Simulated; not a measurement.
# GaRe2Sb3: what a guessed cell relaxes into, part 3 of 4

The task: take a trial cell of GaRe2Sb3 to zero force and stress.

DFT PBE, scalar-relativistic, plane waves, PAW. The steps go on from the part before.

## Step 4: Coarse relaxation, continued

The end of the coarse run is made exact in the group found at a tolerance of 0.06 Å and reduced to its primitive cell.

File input.yaml:

```yaml
crystal:
  lattice:
    - [1.9716589949, -9.5010307272, 0.0]
    - [1.9716589949, 9.5010307272, 0.0]
    - [0.0, 0.0, 3.4113108048]
  atoms:
    - { symbol: Ga, position: [0.0, 0.0, 0.0] }
    - { symbol: Re, position: [0.1085492179, 0.8914507821, 0.5] }
    - { symbol: Re, position: [0.8914507821, 0.1085492179, 0.5] }
    - { symbol: Sb, position: [0.5, 0.5, 0.5] }
    - { symbol: Sb, position: [0.3271831666, 0.6728168334, 0.0] }
    - { symbol: Sb, position: [0.6728168334, 0.3271831666, 0.0] }
basis:
  ecutwfc: 420
kpoints:
  mp_grid: { grid: [4, 4, 6] }
hamiltonian:
  xc: pbe
scf:
  occupations: { method: gaussian, width: 0.1 }
  lower_state_search: "off"
output:
  forces: true
  stress: true
  eigenvalues: true
relax:
  adjacent_minimum: "off"
  f_tol: 0.04
  max_steps: 70
  cell: { stress_tol: 0.4 }
```

On the command line:

```
$ dft run input.yaml --threads 1 --pin off --max-ram 2560MiB --backend cpu --events-out ev --progress --plain --runs-dir out
```

Standard output:

```text
Warning: RAYON_NUM_THREADS=1 ignored (pool sized by the plan → 1); use --threads N
basis.fft_grid_basis auto: the FFT boxes are laid along the combinations [[1, 1, 0], [0, 1, 0], [0, 0, 1]] of the cell's own vectors, 3.943, 9.703 and 3.411 Å long. The dense box has 27×72×24 points. Along the cell's own vectors, as sized, it would have 72×72×24, 2.67 times as many. Of the 8 symmetry operations that the crystal satisfies within crystal.symmetry.tolerance (time reversal apart; of a slab, those that keep its plane) the dense box along the cell's own vectors carries 8, and the one as laid loses 4 of those. basis.fft_grid_basis: typed keeps the cell's own vectors: state it where this run's energies or levels are differenced outside the engine with another run's, or held beside a run that keeps those vectors.
Engine: dft, x86_64-unknown-linux-gnu
Pseudopotentials: kind: paw
Pseudopotential: Ga, paw, valence charge 13, recommended cutoff 420 eV (normal), Ga.paw
Pseudopotential: Re, paw, valence charge 15, recommended cutoff 420 eV (normal), Re.paw
Pseudopotential: Sb, paw, valence charge 15, recommended cutoff 420 eV (normal), Sb.paw
Functional definition: PBE
  parameter kappa = 0.804
  parameter beta = 0.06672455060314922
  exchange = pbe_x(kappa = kappa, mu = beta*pi^2/3)
  correlation = pbe_c(beta = beta)
Crystal: 6 atoms, lattice volume = 127.807 Å³
Basis set: ecut = 420 eV, 2503 PW (Γ), FFT grids on a1+a2, a2, a3, exchange–correlation on 54×144×48 points (8 copies of the dense FFT grid, shifted against one another)
Bands: 53, of which v1, the nominal top of the filled ones, is band 44 counted from 1 (43 counted from 0)
Symmetry: 8 space group operations
Space group: Cmmm (ITA 65), of the structure as read, at distance tolerance 5.0e-5 Å
k-points: 28 of 96
Non-local potential: Ga, projectors of the file, l = 0: 2, l = 1: 2, l = 2: 3, l = 3: 1
Non-local potential: Re, projectors of the file, l = 0: 3, l = 1: 2, l = 2: 2, l = 3: 1
Non-local potential: Sb, projectors of the file, l = 0: 2, l = 1: 2, l = 2: 2, l = 3: 2
PAW form: soft (Blöchl's): semilocal exchange-correlation on the pseudo side does not see the compensation charge
PAW one-centre angular grid: Ga, 590 points (default); XC on 64 Gauss nodes
PAW one-centre angular grid: Re, 590 points (default); XC on 64 Gauss nodes
PAW one-centre angular grid: Sb, 590 points (default); XC on 64 Gauss nodes
Initial density: superposition of atomic densities (neutral atoms: chi_scale 0, normalization atom), corrected by the library's trained network
Initial wavefunctions: pseudopotential atomic-orbital guess
Functional: x = pbe(κ = 0.804, μ = 0.2195149727645171), c = pbe(β = 0.06672455060314922)
SCF iter   1: F=—  HF=-44968.550607 eV  |F-HF|=—  |Δ(HF+E_count)|=         —  Δρ=4.93e-3  dr2=2.20e-2  ethr=1.77e-3  ⟨swp⟩=7.2  Hψ=5553  notcnv=0
preconditioner: auto → LDOS  [metal: Δε(μ)=0.022 eV  Ē_g=9.331 eV  σ=0.100 eV  W_gap=0.12  n_scr=36 (ndim 8)  ℏωp=21.3 eV  f_vac=0.010  D(μ)=4.40/eV (n_scr^D=36)  β→1.0]
SCF iter   2: F=—  HF=-44968.552057 eV  |F-HF|=—  |Δ(HF+E_count)|=   1.45e-3  Δρ=2.55e-3  dr2=7.29e-3  ethr=2.51e-5  ⟨swp⟩=2.0  Hψ=2898  notcnv=0  defer=1
SCF iter   3: F=—  HF=-44968.550011 eV  |F-HF|=—  |Δ(HF+E_count)|=   2.05e-3  Δρ=6.89e-4  dr2=6.34e-4  ethr=8.28e-6  ⟨swp⟩=2.0  Hψ=2625  notcnv=0  defer=1
SCF iter   4: F=—  HF=-44968.549875 eV  |F-HF|=—  |Δ(HF+E_count)|=   1.35e-4  Δρ=2.07e-4  dr2=4.04e-5  ethr=7.20e-7  ⟨swp⟩=2.1  Hψ=2196  notcnv=0  defer=1
SCF iter   5: F=—  HF=-44968.549902 eV  |F-HF|=—  |Δ(HF+E_count)|=   2.65e-5  Δρ=5.80e-5  dr2=4.12e-6  ethr=4.60e-8  ⟨swp⟩=2.0  Hψ=2284  notcnv=0  defer=1
SCF iter   6: F=—  HF=-44968.549902 eV  |F-HF|=—  |Δ(HF+E_count)|=   1.56e-7  Δρ=2.77e-5  dr2=2.01e-6  ethr=4.69e-9  ⟨swp⟩=2.0  Hψ=1992  notcnv=0  defer=1
SCF iter   7: F=—  HF=-44968.549902 eV  |F-HF|=—  |Δ(HF+E_count)|=   1.12e-8  Δρ=8.33e-6  dr2=1.43e-7  ethr=2.29e-9  ⟨swp⟩=2.0  Hψ=1886  notcnv=0  defer=1
SCF iter   8: F=-44968.549902 eV  HF=-44968.549902 eV  |F-HF|=6.20e-9  |Δ(HF+E_count)|=   3.94e-9  Δρ=2.88e-6  dr2=1.44e-8  ethr=1.14e-10  ⟨swp⟩=8.9  Hψ=5393  notcnv=0
SCF 1 converged in 8 iterations: F = -44968.549902 eV  dr2 = 1.44e-8
relax step   1: F+E_penalty+E_count = -44968.54990170 eV  Δ(F+E_penalty+E_count) = +0.000e0 eV  max|allowed force component| = 9.912e-2 eV/Å  Δτ_max = 0.0000 Å  P = -0.122 GPa  Ω = 127.807 Å³  (8 SCF iters, dr2 threshold 1.00e-7 eV, accepted)
Crystal: 6 atoms, lattice volume = 128.229 Å³
Basis set: ecut = 420 eV, 2511 PW (Γ), FFT grids on a1+a2, a2, a3, exchange–correlation on 54×144×48 points (8 copies of the dense FFT grid, shifted against one another)
Initial density: handed on by an earlier stage of this run
Initial wavefunctions: those handed on with the density
iter 1 solved again at ethr=1.60e-5 eV; its pass at ethr=3.10e-3 eV (dr2=1.41e-2 eV) is discarded
SCF iter   1: F=—  HF=-44968.574342 eV  |F-HF|=—  |Δ(HF+E_count)|=         —  Δρ=3.16e-3  dr2=1.43e-2  ethr=1.60e-5  ⟨swp⟩=1.4  Hψ=7639  notcnv=0
preconditioner: auto → LDOS  [insulator: Δε(μ)=0.102 eV  Ē_g=9.366 eV  σ=0.100 eV  W_gap=0.51  n_scr=36 (ndim 8)  ℏωp=21.3 eV  f_vac=0.015  D(μ)=2.47/eV (n_scr^D=12)  ε∞_Penn≈6.1  β→1.0]
SCF iter   2: F=—  HF=-44968.573103 eV  |F-HF|=—  |Δ(HF+E_count)|=   1.24e-3  Δρ=1.39e-3  dr2=5.48e-3  ethr=1.60e-5  ⟨swp⟩=2.0  Hψ=1916  notcnv=0
SCF iter   3: F=—  HF=-44968.572234 eV  |F-HF|=—  |Δ(HF+E_count)|=   8.69e-4  Δρ=5.72e-4  dr2=1.13e-3  ethr=6.23e-6  ⟨swp⟩=2.0  Hψ=2327  notcnv=0
SCF iter   4: F=—  HF=-44968.572045 eV  |F-HF|=—  |Δ(HF+E_count)|=   1.88e-4  Δρ=1.62e-4  dr2=5.87e-5  ethr=1.29e-6  ⟨swp⟩=2.0  Hψ=1652  notcnv=0
SCF iter   5: F=—  HF=-44968.572071 eV  |F-HF|=—  |Δ(HF+E_count)|=   2.52e-5  Δρ=3.01e-5  dr2=3.37e-6  ethr=6.67e-8  ⟨swp⟩=2.3  Hψ=2251  notcnv=0
SCF iter   6: F=-44968.572070 eV  HF=-44968.572070 eV  |F-HF|=2.05e-7  |Δ(HF+E_count)|=   3.89e-7  Δρ=1.23e-5  dr2=3.41e-7  ethr=6.82e-10  ⟨swp⟩=7.1  Hψ=6565  notcnv=0
SCF 2 converged in 6 iterations: F = -44968.572070 eV  dr2 = 3.41e-7
relax step   2: F+E_penalty+E_count = -44968.57206998 eV  Δ(F+E_penalty+E_count) = -2.217e-2 eV  max|allowed force component| = 1.273e-1 eV/Å  Δτ_max = 0.0545 Å  P = +0.420 GPa  Ω = 128.229 Å³  energy of the carried Pulay correction = -1.878e-4 eV  (6 SCF iters, dr2 threshold 6.00e-7 eV, accepted)
Crystal: 6 atoms, lattice volume = 128.024 Å³
iter 1 solved again at ethr=2.98e-6 eV; its pass at ethr=3.10e-3 eV (dr2=2.62e-3 eV) is discarded
SCF iter   1: F=—  HF=-44968.573506 eV  |F-HF|=—  |Δ(HF+E_count)|=         —  Δρ=1.35e-3  dr2=2.71e-3  ethr=2.98e-6  ⟨swp⟩=2.4  Hψ=6242  notcnv=0
preconditioner: auto → Kerker (q_TF=auto, 2.563 Å⁻¹)  [metal: Δε(μ)=0.045 eV  Ē_g=9.346 eV  σ=0.100 eV  W_gap=0.24  n_scr=36 (ndim 8)  ℏωp=21.3 eV  f_vac=0.010  D(μ)=2.88/eV (n_scr^D=20)]
SCF iter   2: F=—  HF=-44968.573240 eV  |F-HF|=—  |Δ(HF+E_count)|=   2.66e-4  Δρ=7.96e-4  dr2=1.21e-3  ethr=2.98e-6  ⟨swp⟩=1.0  Hψ=1484  notcnv=0
SCF iter   3: F=—  HF=-44968.573045 eV  |F-HF|=—  |Δ(HF+E_count)|=   1.95e-4  Δρ=1.19e-4  dr2=5.94e-5  ethr=1.38e-6  ⟨swp⟩=2.0  Hψ=1732  notcnv=0
SCF iter   4: F=—  HF=-44968.573071 eV  |F-HF|=—  |Δ(HF+E_count)|=   2.60e-5  Δρ=9.58e-5  dr2=1.56e-5  ethr=6.75e-8  ⟨swp⟩=2.0  Hψ=2007  notcnv=0
SCF iter   5: F=—  HF=-44968.573063 eV  |F-HF|=—  |Δ(HF+E_count)|=   8.10e-6  Δρ=3.92e-5  dr2=6.00e-6  ethr=1.77e-8  ⟨swp⟩=2.0  Hψ=2005  notcnv=0
SCF iter   6: F=—  HF=-44968.573063 eV  |F-HF|=—  |Δ(HF+E_count)|=   3.11e-7  Δρ=1.30e-5  dr2=6.55e-7  ethr=6.82e-9  ⟨swp⟩=2.0  Hψ=1736  notcnv=0
SCF iter   7: F=-44968.573063 eV  HF=-44968.573063 eV  |F-HF|=1.24e-8  |Δ(HF+E_count)|=   4.19e-8  Δρ=4.68e-6  dr2=5.18e-8  ethr=6.82e-10  ⟨swp⟩=5.2  Hψ=5066  notcnv=0
SCF 3 converged in 7 iterations: F = -44968.573063 eV  dr2 = 5.18e-8
relax step   3: F+E_penalty+E_count = -44968.57306262 eV  Δ(F+E_penalty+E_count) = -9.926e-4 eV  max|allowed force component| = 8.681e-2 eV/Å  Δτ_max = 0.0351 Å  P = -0.198 GPa  Ω = 128.024 Å³  energy of the carried Pulay correction = -9.663e-5 eV  (7 SCF iters, dr2 threshold 6.00e-7 eV, accepted)
Crystal: 6 atoms, lattice volume = 128.201 Å³
Basis set: ecut = 420 eV, 2519 PW (Γ), FFT grids on a1+a2, a2, a3, exchange–correlation on 54×144×48 points (8 copies of the dense FFT grid, shifted against one another)
iter 1 solved again at ethr=6.59e-7 eV; its pass at ethr=3.10e-3 eV (dr2=5.80e-4 eV) is discarded
SCF iter   1: F=—  HF=-44968.574751 eV  |F-HF|=—  |Δ(HF+E_count)|=         —  Δρ=6.61e-4  dr2=7.09e-4  ethr=6.59e-7  ⟨swp⟩=3.0  Hψ=6588  notcnv=0
preconditioner: auto → LDOS  [metal: Δε(μ)=0.075 eV  Ē_g=9.345 eV  σ=0.100 eV  W_gap=0.40  n_scr=36 (ndim 8)  ℏωp=21.3 eV  f_vac=0.012  D(μ)=2.77/eV (n_scr^D=14)  β→1.0]
SCF iter   2: F=—  HF=-44968.574697 eV  |F-HF|=—  |Δ(HF+E_count)|=   5.45e-5  Δρ=4.08e-4  dr2=6.62e-4  ethr=6.59e-7  ⟨swp⟩=2.0  Hψ=2690  notcnv=0
SCF iter   3: F=—  HF=-44968.574581 eV  |F-HF|=—  |Δ(HF+E_count)|=   1.16e-4  Δρ=7.63e-5  dr2=3.53e-5  ethr=6.59e-7  ⟨swp⟩=2.1  Hψ=1880  notcnv=0
SCF iter   4: F=—  HF=-44968.574610 eV  |F-HF|=—  |Δ(HF+E_count)|=   2.96e-5  Δρ=2.54e-5  dr2=1.40e-6  ethr=4.01e-8  ⟨swp⟩=2.0  Hψ=1745  notcnv=0
SCF iter   5: F=-44968.574610 eV  HF=-44968.574610 eV  |F-HF|=1.27e-7  |Δ(HF+E_count)|=   2.14e-7  Δρ=8.62e-6  dr2=1.87e-7  ethr=6.82e-10  ⟨swp⟩=6.4  Hψ=6121  notcnv=0
SCF 4 converged in 5 iterations: F = -44968.574610 eV  dr2 = 1.87e-7
relax step   4: F+E_penalty+E_count = -44968.57460997 eV  Δ(F+E_penalty+E_count) = -1.547e-3 eV  max|allowed force component| = 5.731e-3 eV/Å  Δτ_max = 0.0126 Å  P = -0.085 GPa  Ω = 128.201 Å³  energy of the carried Pulay correction = -1.753e-4 eV  (5 SCF iters, dr2 threshold 6.00e-7 eV, accepted)
Initial wavefunctions: pseudopotential atomic-orbital guess (no wavefunctions were taken with the density)
iter 1 solved again at ethr=2.05e-7 eV; its pass at ethr=3.10e-3 eV (dr2=1.80e-4 eV) is discarded
SCF iter   1: F=—  HF=-44968.574545 eV  |F-HF|=—  |Δ(HF+E_count)|=         —  Δρ=1.88e-4  dr2=1.39e-6  ethr=2.05e-7  ⟨swp⟩=3.4  Hψ=9090  notcnv=0
preconditioner: auto → LDOS  [metal: Δε(μ)=0.070 eV  Ē_g=9.346 eV  σ=0.100 eV  W_gap=0.37  n_scr=36 (ndim 8)  ℏωp=21.3 eV  f_vac=0.012  D(μ)=2.78/eV (n_scr^D=14)  β→1.0]
SCF iter   2: F=—  HF=-44968.574798 eV  |F-HF|=—  |Δ(HF+E_count)|=   2.53e-4  Δρ=9.43e-6  dr2=1.54e-7  ethr=1.58e-9  ⟨swp⟩=2.1  Hψ=2621  notcnv=0
SCF iter   3: F=—  HF=-44968.574798 eV  |F-HF|=—  |Δ(HF+E_count)|=   1.24e-8  Δρ=5.36e-6  dr2=1.66e-7  ethr=1.75e-10  ⟨swp⟩=2.0  Hψ=2680  notcnv=0
SCF iter   4: F=—  HF=-44968.574798 eV  |F-HF|=—  |Δ(HF+E_count)|=   2.02e-8  Δρ=2.66e-6  dr2=1.55e-8  ethr=1.75e-10  ⟨swp⟩=2.0  Hψ=1631  notcnv=0
SCF iter   5: F=-44968.574798 eV  HF=-44968.574798 eV  |F-HF|=6.98e-10  |Δ(HF+E_count)|=   3.22e-9  Δρ=5.61e-7  dr2=8.70e-10  ethr=4.36e-12  ⟨swp⟩=6.3  Hψ=5212  notcnv=0
SCF 5 converged in 5 iterations: F = -44968.574798 eV  dr2 = 8.70e-10
relax step   5: F+E_penalty+E_count = -44968.57479838 eV  Δ(F+E_penalty+E_count) = -1.884e-4 eV  max|allowed force component| = 5.879e-3 eV/Å  Δτ_max = 0.0000 Å  P = -0.086 GPa  Ω = 128.201 Å³  stress off target by 1.56e-1 GPa  SCF on the basis re-selected at this cell (its energy is not comparable with the rows above)  (5 SCF iters)
basis re-selected at this cell: Δ(F+E_penalty+E_count) = -1.884e-4 eV, ΔP = -0.001 GPa vs the last step (what re-selecting the basis moved, of the pressure what is left beyond the Pulay correction that the steps carried, after the strain that the cell walked since its last selection, with what the two solves' SCF thresholds leave and, on support functions, any second-order correction that the steps lacked; it is no measure of the basis error at this ecutwfc). This SCF's stress stands 1.56e-1 GPa from its target on what of the cell is left free (relax.cell.stress_tol is 4.00e-1 GPa) and its largest allowed force component is 5.88e-3 eV/Å (relax.f_tol is 4.00e-2 eV/Å): within both
SCF converged after 5 iterations
Free energy (F): -44968.574798 eV
Harris-Foulkes:  -44968.574798 eV  (|F-HF|=6.98e-10)
Internal energy: -44968.560877 eV  (E = F + TS)
E sigma→0 (E₀):  -44968.567838 eV
Entropy (-TS):   -0.013921 eV (-2.320 meV/atom)
Fermi energy:    14.126028 eV
--- Per-component energies (eV) ---
  E_band       = -734.777686
  E_kinetic    = 1817.062082
  E_local      = -9748.730666  (includes V_loc(G=0)·N_el)
  E_nonlocal   = 1620.393286
  E_hartree    = 4358.161267
  E_xc         = -1289.596911
  E_vxc        = -952.121031  (∫ρ·V_xc dr)
  E_paw        = -33037.896765  (= ΣΔE_a)
  E_vpaw       = -2187.704507  (= ΣTr[D̂ρ^β])
  E_aug_tail   = -0.000262  (compensation charges beyond the density's cutoff)
  E_ewald      = -8687.952908
  E_smearing   = -0.013921  (= −TS)
  E_closure    = 0.000000  (closes the sum)
  Σ components = -44968.574798   (vs F -44968.574798, Δ=0.00e0)
--- Forces (eV/Å), atoms counted from 1 ---
  atom   1  Ga    -0.00000000     0.00000000     0.00000000
  atom   2  Re    -0.00000000     0.00587933     0.00000000
  atom   3  Re     0.00000000    -0.00587933    -0.00000000
  atom   4  Sb     0.00000000     0.00000000     0.00000000
  atom   5  Sb     0.00000000     0.00024785    -0.00000000
  atom   6  Sb    -0.00000000    -0.00024785     0.00000000
  max |Σ_I F_I| component: 5.20e-18 eV/Å
--- Stress (GPa, compression-positive) ---
       -0.050309      -0.000000       0.000000
       -0.000000      -0.052603      -0.000000
        0.000000      -0.000000      -0.155585
  P = ⅓ Tr σ = -0.0862 GPa (-0.862 kbar)
--- Band table (eV; the first three rows and the last of 28) ---
  k-point 0: bands = ["-65.4802", "-65.4802", "-27.4268", "-27.4267", "-27.3955", "-27.3949", "-27.3693", "-27.3630", "-15.4692", "-15.4650", "-15.3649", "-15.3644", "-15.3380", "-14.8239", "-14.8145", "-14.7735", "-14.7684", "-14.7532", "-14.7512", "-14.7459", "-14.7425", "-14.7369", "-14.7266", "-1.1664", "-1.0915", "-1.0608", "-0.9582", "-0.9451", "0.8712", "3.4374", "3.4635", "9.0944", "9.3029", "9.5995", "10.0911", "10.9660", "11.7011", "12.0774", "12.4849", "12.5657", "13.2712", "13.6179", "13.9292", "13.9349", "14.6566", "14.9226", "15.8513", "16.3162", "17.4792", "17.5222", "17.9232", "18.2444", "19.3292"]
  k-point 1: bands = ["-65.4796", "-65.4796", "-27.4480", "-27.4479", "-27.3937", "-27.3931", "-27.3669", "-27.3610", "-15.4710", "-15.4530", "-15.3642", "-15.3586", "-15.3439", "-14.8058", "-14.7960", "-14.7795", "-14.7743", "-14.7581", "-14.7559", "-14.7460", "-14.7412", "-14.7354", "-14.7270", "-1.1548", "-1.1249", "-1.0071", "-0.9579", "-0.9574", "1.2160", "3.7656", "3.8301", "9.2779", "9.3960", "9.6745", "9.9377", "11.1398", "11.5600", "11.6968", "12.0874", "12.6063", "12.6116", "13.1865", "13.2725", "14.2636", "14.3994", "15.2401", "15.6948", "16.0025", "16.3199", "16.7954", "17.5900", "18.8097", "19.7219"]
  k-point 2: bands = ["-65.4785", "-65.4784", "-27.4904", "-27.4897", "-27.3900", "-27.3895", "-27.3622", "-27.3572", "-15.4828", "-15.4257", "-15.3627", "-15.3557", "-15.3417", "-14.7917", "-14.7861", "-14.7722", "-14.7674", "-14.7650", "-14.7624", "-14.7468", "-14.7348", "-14.7297", "-14.7279", "-1.1896", "-1.1329", "-0.9804", "-0.9573", "-0.9151", "2.2505", "4.5703", "4.9056", "7.0006", "9.1602", "10.0322", "10.5868", "10.8903", "11.0145", "11.3955", "11.4493", "12.6485", "12.7159", "13.0421", "13.1837", "14.1448", "14.4471", "14.8908", "15.2643", "16.0557", "16.4571", "16.8333", "17.0083", "18.8974", "19.3407"]
  k-point 27: bands = ["-65.4779", "-65.4778", "-27.5114", "-27.5105", "-27.3882", "-27.3876", "-27.3598", "-27.3552", "-15.4887", "-15.4153", "-15.3620", "-15.3615", "-15.3301", "-14.7980", "-14.7916", "-14.7719", "-14.7695", "-14.7590", "-14.7523", "-14.7473", "-14.7284", "-14.7252", "-14.7230", "-1.2210", "-1.1223", "-0.9912", "-0.9571", "-0.8754", "3.4095", "5.0969", "5.1413", "6.1569", "7.9518", "9.3815", "10.5249", "10.9500", "11.2896", "11.3684", "11.9696", "12.3070", "12.8011", "13.2201", "13.3659", "13.6910", "15.4719", "15.6464", "15.6690", "15.9157", "16.0125", "16.3814", "17.3238", "17.8330", "18.0333"]
--- Relaxed structure (4 steps of the walk, 4 accepted, 1 SCFs on fresh bases) ---
  F+E_penalty+E_count = -44968.57479838 eV   max|allowed force component| = 5.879e-3 eV/Å   (the final SCF, on the basis selected at the relaxed cell)
  cell:  # Å, volume = 128.2005 Å³
    - [2.011872195830893, -9.503799783695804, 8.946839927216073e-18]
    - [2.011872195830893, 9.503799783695804, -8.946839927216073e-18]
    - [6.521495149686948e-35, -3.2123305974743178e-18, 3.352448381528273]
  atoms:
    - { symbol: Ga, position: [-7.607610890620514e-20, 7.607610890620531e-20, -1.411429546141978e-35] }
    - { symbol: Re, position: [0.10843895380121799, 0.891561046198782, 0.5] }
    - { symbol: Re, position: [0.891561046198782, 0.10843895380121799, 0.5] }
    - { symbol: Sb, position: [0.49999999999999994, 0.49999999999999994, 0.5] }
    - { symbol: Sb, position: [0.3288645865865907, 0.6711354134134092, -5.199192148207153e-19] }
    - { symbol: Sb, position: [0.6711354134134092, 0.3288645865865907, 5.199192148207153e-19] }
```

Wall time 59 s (1 thread of Intel Xeon Platinum 8259CL at 2.50GHz (Skylake/Cascade Lake), shared host); peak memory 0.6 GiB.

Step by step:

```
step  energy from step 1 (eV/cell)  largest force component (eV/Å)  pressure (GPa)  volume (Å³)
   1                        0.0000                          0.0991           -0.12       127.81
   2                       -0.0222                          0.1273            0.42       128.23
   3                       -0.0232                          0.0868           -0.20       128.02
   4                       -0.0247                          0.0057           -0.09       128.20
   5                       -0.0249                          0.0059           -0.09       128.20
```

Step 1 is the start. Step 5 repeats the geometry before it on a plane-wave basis chosen anew for that cell, so its energy need not be comparable with the rows above.

Lengths and angles in the start's conventional setting:

|  | before | after | change |
| --- | --- | --- | --- |
| a (Å) | 3.943 | 4.024 | +2.0 % |
| b (Å) | 19.002 | 19.008 | 0.0 % |
| c (Å) | 3.411 | 3.352 | -1.7 % |
| volume (Å³/atom) | 21.30 | 21.37 | +0.3 % |
| shortest distance (Å) | 2.607 | 2.619 | +0.4 % |
| space group (0.01 Å) | Cmmm | Cmmm | same |

The run keeps the 8 symmetry operations of the start, so it could not have lowered the symmetry.

## Step 5: Spin check on a coarse mesh

File input.yaml:

```yaml
crystal:
  lattice:
    - [2.0118721958, -9.5037997837, 0.0]
    - [2.0118721958, 9.5037997837, 0.0]
    - [0.0, 0.0, 3.3524483815]
  atoms:
    - { symbol: Ga, position: [0.0, 0.0, 0.0] }
    - { symbol: Re, position: [0.1084389538, 0.8915610462, 0.5], spin: 1.0 }
    - { symbol: Re, position: [0.8915610462, 0.1084389538, 0.5], spin: 1.0 }
    - { symbol: Sb, position: [0.5, 0.5, 0.5] }
    - { symbol: Sb, position: [0.3288645866, 0.6711354134, 0.0] }
    - { symbol: Sb, position: [0.6711354134, 0.3288645866, 0.0] }
basis:
  ecutwfc: 420
kpoints:
  mp_grid: { grid: [4, 4, 6] }
hamiltonian:
  xc: pbe
scf:
  occupations: { method: gaussian, width: 0.1 }
  lower_state_search: "off"
output:
  forces: true
  stress: true
  eigenvalues: true
  populations: true
magnetization:
  spin_polarized: true
```

On the command line:

```
$ dft run input.yaml --threads 1 --pin off --max-ram 2560MiB --backend cpu --events-out ev --progress --plain --runs-dir out
```

Standard output, shortened:

```text
[...]
SCF converged after 18 iterations
Magnetization: 0.0000 μB (44.0000 up, 44.0000 down)
Absolute magnetization: 0.0000 μB (∫|ρ↑−ρ↓|, with the PAW one-centre terms)
Spin contamination: 0.0000 ħ² per cell (⟨S²⟩ above its minimum at these occupations)
[...]
        0.000000       0.000000      -0.155651
  P = ⅓ Tr σ = -0.0862 GPa (-0.862 kbar)
--- Band table (eV; the first three rows and the last of 56) ---
[...]
--- Löwdin populations: 6 sites ---
  site symbol       q [e]    m [muB]
     0     Ga     13.5050    -0.0000
     1     Re     14.9303     0.0000
     2     Re     14.9303     0.0000
     3     Sb     14.4242    -0.0000
     4     Sb     14.9135    -0.0000
     5     Sb     14.9135    -0.0000
  spilling = 0.004355 (of n_electrons = 88.000000)
```

Wall time 46 s (1 thread of Intel Xeon Platinum 8259CL at 2.50GHz (Skylake/Cascade Lake), shared host); peak memory 0.69 GiB.

Site by site:

```
atom  Löwdin electrons
 Ga1             13.50
 Re2             14.93
 Re3             14.93
 Sb4             14.42
 Sb5             14.91
 Sb6             14.91
```

The Löwdin counts miss 0.38 of the 88 electrons, which the atomic orbitals do not span, so they are no charges.

The same cell is solved with trial moments on Re. The largest site moment that stays is 0.00 μB and the cell's total 0.00 μB. The workflow keeps spin only above 0.25 μB on a site, so the next run goes without spin.

(Part 3 of 4 ends here.)
